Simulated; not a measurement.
# C3H6S, SMILES CCC=S: an atomisation energy

Program: the Python package of the program (0.2.0).

Interactive session:
```pycon
>>> from collections import Counter
>>> import dft as az
>>> def single_point(molecule, charge=0, unpaired=0):
...     calc = (
...         molecule.calculation()
...         .basis(gaussian="def2-TZVP")
...         .functional("b3lyp")
...         .accuracy("medium")
...     )
...     if charge:
...         calc = calc.charge(charge)
...     if unpaired:
...         calc = calc.spin("collinear", total=unpaired)
...     return calc.run().report["free_energy_ev"]
...
>>> mol = (
...     az.Crystal.molecule()
...     .atom("C", (-0.5199, 0.9799, 0.0556))
...     .atom("C", (-0.2195, -0.4052, 0.4238))
...     .atom("C", (0.9246, -0.8787, -0.4089))
...     .atom("S", (0.9001, -2.1334, -1.4871))
...     .atom("H", (-0.8663, 1.0806, -1.0252))
...     .atom("H", (-1.3958, 1.4068, 0.6582))
...     .atom("H", (0.3139, 1.6959, 0.1899))
...     .atom("H", (-1.05, -1.0339, 0.2898))
...     .atom("H", (0.0842, -0.4197, 1.5211))
...     .atom("H", (1.9117, -0.3435, -0.2143))
... )
>>> unpaired = {"C": 2, "S": 2, "H": 1}
>>> counts = Counter(site.symbol for site in mol.cartesian_sites)
>>> atom_energy = {s: single_point(az.Crystal.molecule().atom(s, (0, 0, 0)), 0, unpaired[s]) for s in counts}
>>> whole = single_point(mol, 0, 0)
>>> for s, e in atom_energy.items():
...     print(f"{s:2s} x{counts[s]}  {e:14.5f} eV")
...
C  x3     -1030.20887 eV
S  x1    -10833.73371 eV
H  x6       -13.66431 eV
>>> print(f"C3H6S: {whole:.5f} eV")
C3H6S: -14045.61109 eV
>>> split = sum(counts[s] * e for s, e in atom_energy.items()) - whole
>>> print(f"atomisation energy (no zero-point term): {23.060548 * split:.1f} kcal/mol, {split / sum(counts.values()):.3f} eV an atom")
atomisation energy (no zero-point term): 905.5 kcal/mol, 3.926 eV an atom
```

905.5 kcal/mol from the electronic energies, without the zero-point term.

Reading the output:
- These settings explore the input space; basis and method may be short of convergence.
- The geometry is a force-field or estimated start, not a minimum of this method, and the basis set is short of its limit. All parts are taken at fixed geometry, without zero-point energy.
- b3lyp holds the VWN-RPA fit, as in Gaussian; the form of ORCA and Turbomole is b3lyp5.
- Run time: 4.5 s on 1 thread of Arm Neoverse V2 (shared host), peak memory 0.31 GiB.
